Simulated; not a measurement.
# Ga47H2O72 defect cell: relaxing the atoms and phonons, part 2 of 2

Aim: for Ga47H2O72 defect cell, 2 runs in a chain (relaxing the atoms and phonons).

DFT PBE, scalar-relativistic, plane waves, PAW.

## (3) Phonons

It takes the final geometry of step 2.

Contents of input.yaml:

```yaml
crystal:
  lattice:
    - [12.214, 0.0, 0.0]
    - [0.0, 9.1113, 0.0]
    - [-2.77197779, 0.0, 11.26001748]
  atoms:
    - { symbol: Ga, position: [0.092918771, 0.6662381254, 0.3948012025] }
    - { symbol: Ga, position: [0.0883376737, 0.6654331868, 0.8924696405] }
    - { symbol: Ga, position: [0.5893166769, 0.8333333333, 0.396149847] }
    - { symbol: Ga, position: [0.590973868, 0.8333333333, 0.8979504657] }
    - { symbol: Ga, position: [0.0900754804, 0.3333333333, 0.3987083277] }
    - { symbol: Ga, position: [0.0929541932, 0.3333333333, 0.9009709242] }
    - { symbol: Ga, position: [0.5920341347, 0.5011992003, 0.3981488159] }
    - { symbol: Ga, position: [0.5915900271, 0.499870232, 0.8982141493] }
    - { symbol: Ga, position: [0.092918771, 0.0004285413, 0.3948012025] }
    - { symbol: Ga, position: [0.0883376737, 0.0012334799, 0.8924696405] }
    - { symbol: Ga, position: [0.5920341347, 0.1654674664, 0.3981488159] }
    - { symbol: Ga, position: [0.5915900271, 0.1667964347, 0.8982141493] }
    - { symbol: Ga, position: [0.4070663569, 0.8333333333, 0.105921162] }
    - { symbol: Ga, position: [0.4083633315, 0.8333333333, 0.6009742351] }
    - { symbol: Ga, position: [0.4102268418, 0.4999343103, 0.1025023988] }
    - { symbol: Ga, position: [0.4100602059, 0.5003044501, 0.6021679223] }
    - { symbol: Ga, position: [0.9137577052, 0.6718582089, 0.1038530795] }
    - { symbol: Ga, position: [0.9085526411, 0.6667811066, 0.6016527866] }
    - { symbol: Ga, position: [0.4102268418, 0.1667323563, 0.1025023988] }
    - { symbol: Ga, position: [0.4100602059, 0.1663622166, 0.6021679223] }
    - { symbol: Ga, position: [0.9084095093, 0.3333333333, 0.1021327906] }
    - { symbol: Ga, position: [0.9083184174, 0.3333333333, 0.6024403822] }
    - { symbol: Ga, position: [0.9137577052, -0.0051915423, 0.1038530795] }
    - { symbol: Ga, position: [0.9085526411, -0.0001144399, 0.6016527866] }
    - { symbol: Ga, position: [0.1596517663, 0.8333333333, 0.653822263] }
    - { symbol: Ga, position: [0.159894067, 0.4977822449, 0.1648993588] }
    - { symbol: Ga, position: [0.1594906177, 0.5001060248, 0.6560752509] }
    - { symbol: Ga, position: [0.6602378638, 0.6671272326, 0.1562008043] }
    - { symbol: Ga, position: [0.6594990023, 0.6672687152, 0.6561233029] }
    - { symbol: Ga, position: [0.159894067, 0.1688844218, 0.1648993588] }
    - { symbol: Ga, position: [0.1594906177, 0.1665606418, 0.6560752509] }
    - { symbol: Ga, position: [0.6602516148, 0.3333333333, 0.1567701978] }
    - { symbol: Ga, position: [0.6597895676, 0.3333333333, 0.6568067333] }
    - { symbol: Ga, position: [0.6602378638, -0.000460566, 0.1562008043] }
    - { symbol: Ga, position: [0.6594990023, -0.0006020486, 0.6561233029] }
    - { symbol: Ga, position: [0.3365562048, 0.6711819957, 0.3380368299] }
    - { symbol: Ga, position: [0.3411816718, 0.667189783, 0.8442101886] }
    - { symbol: Ga, position: [0.8418463894, 0.8333333333, 0.3426278808] }
    - { symbol: Ga, position: [0.8399490728, 0.8333333333, 0.8451357433] }
    - { symbol: Ga, position: [0.3439983264, 0.3333333333, 0.3450894595] }
    - { symbol: Ga, position: [0.3404849023, 0.3333333333, 0.8432802583] }
    - { symbol: Ga, position: [0.8408618157, 0.5003465613, 0.3433299613] }
    - { symbol: Ga, position: [0.8401842743, 0.5001909179, 0.844204097] }
    - { symbol: Ga, position: [0.3365562048, -0.004515329, 0.3380368299] }
    - { symbol: Ga, position: [0.3411816718, -0.0005231163, 0.8442101886] }
    - { symbol: Ga, position: [0.8408618157, 0.1663201054, 0.3433299613] }
    - { symbol: Ga, position: [0.8401842743, 0.1664757488, 0.844204097] }
    - { symbol: O, position: [0.1673741534, 0.6616140059, 0.0513724866] }
    - { symbol: O, position: [0.166870681, 0.6659503915, 0.5539420487] }
    - { symbol: O, position: [0.6701140667, 0.8333333333, 0.0535956289] }
    - { symbol: O, position: [0.6684457723, 0.8333333333, 0.5536402982] }
    - { symbol: O, position: [0.1674341612, 0.3333333333, 0.0576747606] }
    - { symbol: O, position: [0.1685807127, 0.3333333333, 0.5550476601] }
    - { symbol: O, position: [0.6698478316, 0.4998520393, 0.0542225863] }
    - { symbol: O, position: [0.6695567439, 0.5000673703, 0.5550767225] }
    - { symbol: O, position: [0.1673741534, 0.0050526608, 0.0513724866] }
    - { symbol: O, position: [0.166870681, 0.0007162752, 0.5539420487] }
    - { symbol: O, position: [0.6698478316, 0.1668146273, 0.0542225863] }
    - { symbol: O, position: [0.6695567439, 0.1665992964, 0.5550767225] }
    - { symbol: O, position: [0.3271466721, 0.8333333333, 0.4472674359] }
    - { symbol: O, position: [0.3320662895, 0.8333333333, 0.9468490657] }
    - { symbol: O, position: [0.3367760075, 0.499819241, 0.4460564098] }
    - { symbol: O, position: [0.3306124457, 0.5001700354, 0.945944841] }
    - { symbol: O, position: [0.8309246275, 0.667261931, 0.4455754663] }
    - { symbol: O, position: [0.832762605, 0.6661416745, 0.9464721284] }
    - { symbol: O, position: [0.3367760075, 0.1668474256, 0.4460564098] }
    - { symbol: O, position: [0.3306124457, 0.1664966312, 0.945944841] }
    - { symbol: O, position: [0.8303267932, 0.3333333333, 0.4461224124] }
    - { symbol: O, position: [0.8307606093, 0.3333333333, 0.9455814227] }
    - { symbol: O, position: [0.8309246275, -0.0005952644, 0.4455754663] }
    - { symbol: O, position: [0.832762605, 0.0005249922, 0.9464721284] }
    - { symbol: O, position: [0.174761035, 0.6494777305, 0.2841725732] }
    - { symbol: O, position: [0.1729052673, 0.6665220139, 0.7799987912] }
    - { symbol: O, position: [0.6726837002, 0.8333333333, 0.2798974872] }
    - { symbol: O, position: [0.6727778231, 0.8333333333, 0.780992894] }
    - { symbol: O, position: [0.1737080264, 0.3333333333, 0.2843706352] }
    - { symbol: O, position: [0.1724060596, 0.3333333333, 0.7815198661] }
    - { symbol: O, position: [0.673200454, 0.5007435084, 0.2802412747] }
    - { symbol: O, position: [0.6726300862, 0.5004161211, 0.7808977915] }
    - { symbol: O, position: [0.174761035, 0.0171889362, 0.2841725732] }
    - { symbol: O, position: [0.1729052673, 0.0001446527, 0.7799987912] }
    - { symbol: O, position: [0.673200454, 0.1659231583, 0.2802412747] }
    - { symbol: O, position: [0.6726300862, 0.1662505456, 0.7808977915] }
    - { symbol: O, position: [0.3371334115, 0.8333333333, 0.2269985508] }
    - { symbol: O, position: [0.3275164999, 0.8333333333, 0.7197584726] }
    - { symbol: O, position: [0.3294325171, 0.4970926903, 0.2185276241] }
    - { symbol: O, position: [0.3279074204, 0.5000416332, 0.7196054548] }
    - { symbol: O, position: [0.8288355744, 0.6674140398, 0.2193232682] }
    - { symbol: O, position: [0.8278841769, 0.6669556901, 0.7197610321] }
    - { symbol: O, position: [0.3294325171, 0.1695739764, 0.2185276241] }
    - { symbol: O, position: [0.3279074204, 0.1666250334, 0.7196054548] }
    - { symbol: O, position: [0.8276891027, 0.3333333333, 0.2199453402] }
    - { symbol: O, position: [0.8273578762, 0.3333333333, 0.720011721] }
    - { symbol: O, position: [0.8288355744, -0.0007473732, 0.2193232682] }
    - { symbol: O, position: [0.8278841769, -0.0002890235, 0.7197610321] }
    - { symbol: O, position: [0.4976895268, 0.6666844636, 0.1243297659] }
    - { symbol: O, position: [0.4974766502, 0.6675561149, 0.6295993251] }
    - { symbol: O, position: [1.0040771399, 0.8333333333, 0.1210432195] }
    - { symbol: O, position: [0.9967859437, 0.8333333333, 0.6280569087] }
    - { symbol: O, position: [0.4983305494, 0.3333333333, 0.1249502837] }
    - { symbol: O, position: [0.4981584704, 0.3333333333, 0.6300331245] }
    - { symbol: O, position: [0.9960944724, 0.499649665, 0.1264826873] }
    - { symbol: O, position: [0.9964544343, 0.4999439807, 0.6281928798] }
    - { symbol: O, position: [0.4976895268, -1.7797e-05, 0.1243297659] }
    - { symbol: O, position: [0.4974766502, -0.0008894482, 0.6295993251] }
    - { symbol: O, position: [0.9960944724, 0.1670170016, 0.1264826873] }
    - { symbol: O, position: [0.9964544343, 0.166722686, 0.6281928798] }
    - { symbol: O, position: [0.0045231671, 0.8333333333, 0.3732823941] }
    - { symbol: O, position: [0.0033430704, 0.8333333333, 0.8717011443] }
    - { symbol: O, position: [0.0022214067, 0.4997855248, 0.3755172342] }
    - { symbol: O, position: [0.0028867363, 0.4983282821, 0.8721915186] }
    - { symbol: O, position: [0.5036441485, 0.6657792668, 0.3753507537] }
    - { symbol: O, position: [0.5035710912, 0.6663700538, 0.8731588919] }
    - { symbol: O, position: [0.0022214067, 0.1668811419, 0.3755172342] }
    - { symbol: O, position: [0.0028867363, 0.1683383846, 0.8721915186] }
    - { symbol: O, position: [0.5066364558, 0.3333333333, 0.3724441239] }
    - { symbol: O, position: [0.5033614556, 0.3333333333, 0.8738915119] }
    - { symbol: O, position: [0.5036441485, 0.0008873998, 0.3753507537] }
    - { symbol: O, position: [0.5035710912, 0.0002966129, 0.8731588919] }
    - { symbol: H, position: [0.1331056778, 0.7366183894, 0.0934136484] }
    - { symbol: H, position: [0.1331056778, 0.9300482772, 0.0934136484] }
total_charge: -1
scf:
  occupations: { method: fixed }
output:
  stress: false
  eigenvalues: true
kpoints:
  mp_grid: { grid: [1, 1, 1] }
hamiltonian:
  xc: pbe
phonons:
  supercell: [1, 1, 1]
  displaced_sites: [47, 55, 119, 120]
  amplitude: 0.01
```

Run with:

```sh
$ dft run input.yaml --threads 8 --pin off --max-ram 20480MiB --backend cpu --events-out ev --progress --plain --runs-dir out
```

Output:

```text
Warning: RAYON_NUM_THREADS=8 ignored (pool sized by the plan → 8); use --threads N
[... 10 set-up lines as earlier in the session ...]
Crystal: 121 atoms, lattice volume = 1253.076 Å³
Basis set: ecut = 420 eV, 24547 PW (Γ), exchange–correlation on 180×128×160 points (8 copies of the dense FFT grid, shifted against one another)
Bands: 644, of which v1, the nominal top of the filled ones, is band 523 counted from 1 (522 counted from 0)
[... 1 set-up line as earlier in the session ...]
k-points: 1
[... 10 set-up lines as earlier in the session ...]
SCF iter   1: F=—  HF=-218714.865588 eV  |F-HF|=—  |Δ(HF+E_count)|=         —  Δρ=4.07e-3  dr2=1.46e-1  ethr=1.77e-3  ⟨swp⟩=5.0  Hψ=1996  notcnv=0  defer=117
preconditioner: auto → Resta (q_TF=auto, 2.647 Å⁻¹)  ε∞=4.7  [insulator: Δε(μ)=2.219 eV  Ē_g=17.752 eV  n_scr=384 (ndim 8)  ℏωp=33.9 eV  f_vac=0.013  ε∞_Penn≈4.7]
SCF iter   2: F=—  HF=-218714.830648 eV  |F-HF|=—  |Δ(HF+E_count)|=   3.49e-2  Δρ=1.61e-3  dr2=2.46e-2  ethr=1.40e-5  ⟨swp⟩=2.0  Hψ=1266  notcnv=0  defer=119
SCF iter   3: F=—  HF=-218714.825537 eV  |F-HF|=—  |Δ(HF+E_count)|=   5.11e-3  Δρ=6.51e-4  dr2=6.44e-3  ethr=2.35e-6  ⟨swp⟩=2.0  Hψ=985  notcnv=0  defer=119
SCF iter   4: F=—  HF=-218714.825024 eV  |F-HF|=—  |Δ(HF+E_count)|=   5.13e-4  Δρ=2.33e-4  dr2=4.71e-4  ethr=6.16e-7  ⟨swp⟩=2.0  Hψ=985  notcnv=0  defer=119
SCF iter   5: F=—  HF=-218714.825316 eV  |F-HF|=—  |Δ(HF+E_count)|=   2.92e-4  Δρ=1.12e-4  dr2=1.13e-4  ethr=4.50e-8  ⟨swp⟩=2.0  Hψ=1053  notcnv=0  defer=114
SCF iter   6: F=—  HF=-218714.825285 eV  |F-HF|=—  |Δ(HF+E_count)|=   3.11e-5  Δρ=2.39e-5  dr2=6.68e-6  ethr=1.08e-8  ⟨swp⟩=2.0  Hψ=1053  notcnv=0  defer=114
SCF iter   7: F=—  HF=-218714.826889 eV  |F-HF|=—  |Δ(HF+E_count)|=   1.60e-3  Δρ=1.18e-5  dr2=1.65e-6  ethr=6.38e-10  ⟨swp⟩=2.0  Hψ=1053  notcnv=0  defer=114
SCF iter   8: F=—  HF=-218714.826889 eV  |F-HF|=—  |Δ(HF+E_count)|=   3.66e-7  Δρ=6.43e-6  dr2=4.46e-7  ethr=1.58e-10  ⟨swp⟩=2.0  Hψ=1037  notcnv=0  defer=114
SCF iter   9: F=—  HF=-218714.826889 eV  |F-HF|=—  |Δ(HF+E_count)|=   8.67e-9  Δρ=1.55e-6  dr2=2.21e-8  ethr=4.27e-11  ⟨swp⟩=2.0  Hψ=1053  notcnv=0  defer=114
SCF iter  10: F=—  HF=-218714.826889 eV  |F-HF|=—  |Δ(HF+E_count)|=   1.65e-8  Δρ=8.92e-7  dr2=7.38e-9  ethr=2.11e-12  ⟨swp⟩=2.0  Hψ=1053  notcnv=0  defer=114
[... 2 lines left out ...]
SCF 1 converged in 12 iterations: F = -218714.826889 eV  dr2 = 1.52e-10
Symmetry: 1 space group operations
[... 13 lines left out ...]
SCF 2 converged in 9 iterations: F = -218714.826360 eV  dr2 = 4.48e-11
[... 8 lines left out ...]
SCF 3 converged in 6 iterations: F = -218714.826333 eV  dr2 = 2.93e-11
[... 11 lines left out ...]
SCF 4 converged in 9 iterations: F = -218714.825754 eV  dr2 = 4.69e-11
[... 8 lines left out ...]
SCF 5 converged in 6 iterations: F = -218714.825777 eV  dr2 = 2.44e-11
[... 10 lines left out ...]
SCF 6 converged in 9 iterations: F = -218714.826283 eV  dr2 = 3.69e-11
[... 7 lines left out ...]
SCF 7 converged in 6 iterations: F = -218714.826286 eV  dr2 = 3.98e-11
[... 11 lines left out ...]
SCF 8 converged in 9 iterations: F = -218714.826011 eV  dr2 = 9.15e-11
[... 7 lines left out ...]
SCF 9 converged in 6 iterations: F = -218714.826039 eV  dr2 = 3.89e-11
[... 10 lines left out ...]
SCF 10 converged in 9 iterations: F = -218714.825476 eV  dr2 = 6.31e-11
[... 8 lines left out ...]
SCF 11 converged in 6 iterations: F = -218714.825562 eV  dr2 = 5.06e-11
[... 11 lines left out ...]
SCF 12 converged in 9 iterations: F = -218714.825441 eV  dr2 = 2.19e-11
[... 8 lines left out ...]
SCF 13 converged in 6 iterations: F = -218714.825374 eV  dr2 = 6.00e-11
SCF converged after 12 iterations
Free energy (F): -218714.826889 eV
Harris-Foulkes:  -218714.826889 eV  (|F-HF|=2.91e-11)
Internal energy: -218714.826889 eV  (E = F + TS)
E sigma→0 (E₀):  -218714.826889 eV
Fermi energy:    8.347042 eV
--- Per-component energies (eV) ---
  E_band       = -1199.970766
  E_kinetic    = 18194.693342
  E_local      = -108301.074396  (includes V_loc(G=0)·N_el)
  E_nonlocal   = 23834.383721
  E_hartree    = 48601.827343
  E_xc         = -8517.372860
  E_vxc        = -9472.120961  (∫ρ·V_xc dr)
  E_paw        = -105317.501429  (= ΣΔE_a)
  E_vpaw       = -22659.677349  (= ΣTr[D̂ρ^β])
  E_aug_tail   = 0.170635  (compensation charges beyond the density's cutoff)
  E_ewald      = -87209.953246
  E_smearing   = -0.000000  (= −TS)
  E_closure    = -0.000000  (closes the sum)
  E_deformation_potential = -17.049798  (in the stress; not in F)
  Σ components = -218714.826889   (vs F -218714.826889, Δ=0.00e0)
--- Forces (eV/Å), atoms counted from 1 ---
  atom   1  Ga    -0.00473141     0.00039123    -0.00224556
  atom   2  Ga    -0.00173612     0.00155373    -0.00330452
  atom   3  Ga    -0.00261604     0.00000000    -0.00503531
  atom   4  Ga     0.00249209    -0.00000000     0.00272332
  atom   5  Ga     0.00129700     0.00000000    -0.00314204
  atom   6  Ga    -0.00098049    -0.00000000     0.00044963
  atom   7  Ga    -0.00101648    -0.00227765    -0.00171659
  atom   8  Ga     0.00378177     0.00138088     0.00128385
  atom   9  Ga    -0.00473141    -0.00039123    -0.00224556
  atom  10  Ga    -0.00173612    -0.00155373    -0.00330452
  atom  11  Ga    -0.00101648     0.00227765    -0.00171659
  atom  12  Ga     0.00378177    -0.00138088     0.00128385
  atom  13  Ga    -0.00320993    -0.00000000     0.00968746
  atom  14  Ga     0.00204773     0.00000000    -0.00094569
  atom  15  Ga     0.00127272     0.00055162     0.00499206
  atom  16  Ga     0.00288172    -0.00083744    -0.00131325
  atom  17  Ga    -0.00118019     0.00064810    -0.00195724
  atom  18  Ga    -0.00111890    -0.00050053    -0.00168217
  atom  19  Ga     0.00127272    -0.00055162     0.00499206
  atom  20  Ga     0.00288172     0.00083744    -0.00131325
  atom  21  Ga    -0.00429424     0.00000000    -0.00014958
  atom  22  Ga     0.00126787    -0.00000000     0.00054556
  atom  23  Ga    -0.00118019    -0.00064810    -0.00195724
  atom  24  Ga    -0.00111890     0.00050053    -0.00168217
  atom  25  Ga    -0.00263208     0.00000000    -0.00297181
  atom  26  Ga     0.00130835     0.00314211    -0.00020558
  atom  27  Ga    -0.00370135    -0.00369951    -0.00317242
  atom  28  Ga     0.00038282     0.00083452     0.00090472
  atom  29  Ga     0.00247844    -0.00138436    -0.00175548
  atom  30  Ga     0.00130835    -0.00314211    -0.00020558
  atom  31  Ga    -0.00370135     0.00369951    -0.00317242
  atom  32  Ga    -0.00040564    -0.00000000     0.00350471
  atom  33  Ga     0.00424652     0.00000000    -0.00266637
  atom  34  Ga     0.00038282    -0.00083452     0.00090472
  atom  35  Ga     0.00247844     0.00138436    -0.00175548
  atom  36  Ga     0.00051803     0.00079384    -0.00277714
  atom  37  Ga     0.00147763     0.00134544     0.00100015
  atom  38  Ga     0.00168030    -0.00000000     0.00279045
  atom  39  Ga    -0.00235679    -0.00000000     0.00001365
  atom  40  Ga     0.00335531     0.00000000    -0.00386580
  atom  41  Ga     0.00070305     0.00000000    -0.00166787
  atom  42  Ga    -0.00263942    -0.00202168     0.00316154
  atom  43  Ga    -0.00155012    -0.00201824    -0.00123400
  atom  44  Ga     0.00051803    -0.00079384    -0.00277714
  atom  45  Ga     0.00147763    -0.00134544     0.00100015
  atom  46  Ga    -0.00263942     0.00202168     0.00316154
  atom  47  Ga    -0.00155012     0.00201824    -0.00123400
  atom  48  O     -0.00128828     0.00497511     0.00221427
  atom  49  O      0.00004378     0.00145156     0.00688838
  atom  50  O     -0.00264227     0.00000000    -0.00242694
  atom  51  O      0.00034835    -0.00000000     0.00548208
  atom  52  O     -0.00034361     0.00000000    -0.00229908
  atom  53  O      0.00090470    -0.00000000     0.00427675
  atom  54  O     -0.00147965    -0.00036975    -0.00318618
  atom  55  O      0.00037426     0.00070065     0.00338807
  atom  56  O     -0.00128828    -0.00497511     0.00221427
  atom  57  O      0.00004378    -0.00145156     0.00688838
  atom  58  O     -0.00147965     0.00036975    -0.00318618
  atom  59  O      0.00037426    -0.00070065     0.00338807
  atom  60  O     -0.00012073    -0.00000000     0.00285314
  atom  61  O     -0.00211987     0.00000000    -0.00106783
  atom  62  O      0.00020136     0.00058558     0.00182703
  atom  63  O      0.00044222     0.00070146    -0.00204655
  atom  64  O      0.00046011     0.00079679     0.00109085
  atom  65  O      0.00312256     0.00104427    -0.00317027
  atom  66  O      0.00020136    -0.00058558     0.00182703
  atom  67  O      0.00044222    -0.00070146    -0.00204655
  atom  68  O     -0.00067545     0.00000000    -0.00181215
  atom  69  O      0.00073484    -0.00000000     0.00067233
  atom  70  O      0.00046011    -0.00079679     0.00109085
  atom  71  O      0.00312256    -0.00104427    -0.00317027
  atom  72  O      0.00112231     0.00393088    -0.00387471
  atom  73  O     -0.00030953     0.00201592     0.00151255
  atom  74  O     -0.00042813    -0.00000000     0.00003168
  atom  75  O     -0.00114437     0.00000000    -0.00001691
  atom  76  O     -0.00180435    -0.00000000     0.00052159
  atom  77  O      0.00082193    -0.00000000     0.00149466
  atom  78  O      0.00068842    -0.00052578    -0.00133284
  atom  79  O     -0.00164283     0.00066430     0.00129026
  atom  80  O      0.00112231    -0.00393088    -0.00387471
  atom  81  O     -0.00030953    -0.00201592     0.00151255
  atom  82  O      0.00068842     0.00052578    -0.00133284
  atom  83  O     -0.00164283    -0.00066430     0.00129026
  atom  84  O      0.00324871     0.00000000    -0.00381463
  atom  85  O     -0.00040014     0.00000000    -0.00074799
  atom  86  O      0.00132020    -0.00039837    -0.00020912
  atom  87  O     -0.00123789     0.00150184     0.00144166
  atom  88  O      0.00029278     0.00197684     0.00134323
  atom  89  O      0.00070658     0.00061338     0.00082742
  atom  90  O      0.00132020     0.00039837    -0.00020912
  atom  91  O     -0.00123789    -0.00150184     0.00144166
  atom  92  O      0.00179337     0.00000000    -0.00203347
  atom  93  O     -0.00082401    -0.00000000     0.00115344
  atom  94  O      0.00029278    -0.00197684     0.00134323
  atom  95  O      0.00070658    -0.00061338     0.00082742
  atom  96  O     -0.00089846    -0.00314068    -0.00218368
  atom  97  O     -0.00246006     0.00078119     0.00069660
  atom  98  O     -0.00042695    -0.00000000     0.00254051
  atom  99  O      0.00291504    -0.00000000     0.00000408
  atom 100  O     -0.00152881     0.00000000    -0.00243225
  atom 101  O     -0.00360338    -0.00000000     0.00106765
  atom 102  O      0.00130395     0.00078638     0.00068225
  atom 103  O      0.00232148    -0.00051267     0.00031189
  atom 104  O     -0.00089846     0.00314068    -0.00218368
  atom 105  O     -0.00246006    -0.00078119     0.00069660
  atom 106  O      0.00130395    -0.00078638     0.00068225
  atom 107  O      0.00232148     0.00051267     0.00031189
  atom 108  O     -0.00162734    -0.00000000     0.00118740
  atom 109  O      0.00531588    -0.00000000     0.00166749
  atom 110  O      0.00171879     0.00242210     0.00011337
  atom 111  O      0.00134515    -0.00029897     0.00007953
  atom 112  O      0.00258080     0.00241120     0.00120217
  atom 113  O     -0.00312501     0.00051599    -0.00112585
  atom 114  O      0.00171879    -0.00242210     0.00011337
  atom 115  O      0.00134515     0.00029897     0.00007953
  atom 116  O     -0.00036080    -0.00000000     0.00083706
  atom 117  O     -0.00555459     0.00000000    -0.00173550
  atom 118  O      0.00258080    -0.00241120     0.00120217
  atom 119  O     -0.00312501    -0.00051599    -0.00112585
  atom 120  H      0.00143481    -0.00211635    -0.00009541
  atom 121  H      0.00143481     0.00211635    -0.00009541
  max |Σ_I F_I| component: 3.32e-6 eV/Å
--- Band table (eV) ---
[... 1 line left out ...]
--- Phonons: 12 displaced members + reference (amplitude 0.01 Å, Σ member SCF iterations 90) ---
  symmetry images taken by strict's conditions (phonons.symmetry_images: auto; settled by no image being taken that strict refuses)
  force constants formed among 4 of 121 sites (O 47, O 55, H 119, H 120); the other 117 at rest. The modes move the named sites alone.
  the frequencies, the zero-point energy and the sums are of the block with the acoustic sum rule laid on its rows. Row sums over every site: 1.3e-4 eV/Å² at the most
  transpose residual: 2.9e-3 eV/Å²
  largest component of a force at the reference: 5.0e-3 eV/Å on a named site, 9.7e-3 eV/Å on a site at rest
  frequencies among the named sites at Γ of the cell (cm⁻¹): 53.86 237.17 340.28 384.25 549.23 570.07 620.54 825.00 1022.52 1195.78 3325.39 3388.65
  unstable modes among the named sites: 0
  frequencies as built, with no sum rule (cm⁻¹): 53.95 237.17 340.28 384.25 549.23 570.07 620.57 825.03 1022.52 1195.79 3325.39 3388.65
  zero-point energy: 0.775691 eV/cell   skipped modes (ω ≤ 0): 0
  not written: the harmonic force-constant file, the file of eigenvectors (these modes' are written with the force constants), the density of states and the dispersion, which are of every site
```

It took 2.7 min on 8 threads of Arm Neoverse V2, shared host; peak memory 2.4 GiB.

## (4) The runs side by side

What follows sums up all 2 parts.

```
step  energy (eV)  gap on the mesh (eV)     time
   2  -218714.827                  2.16  2.9 min
```

| quantity | value |
| --- | --- |
| local modes (step 3) | 384, 549, 570, 621, 825, 1023, 1196, 3325, 3389 cm⁻¹ |

In words: The modes of step 3 move 4 of the 121 atoms alone, the rest held, so they are local, harmonic estimates and the soft ones are least sound.

The gaps are Kohn-Sham values of a semilocal functional, not quasiparticle or optical gaps. Such gaps usually fall short of the measured ones.
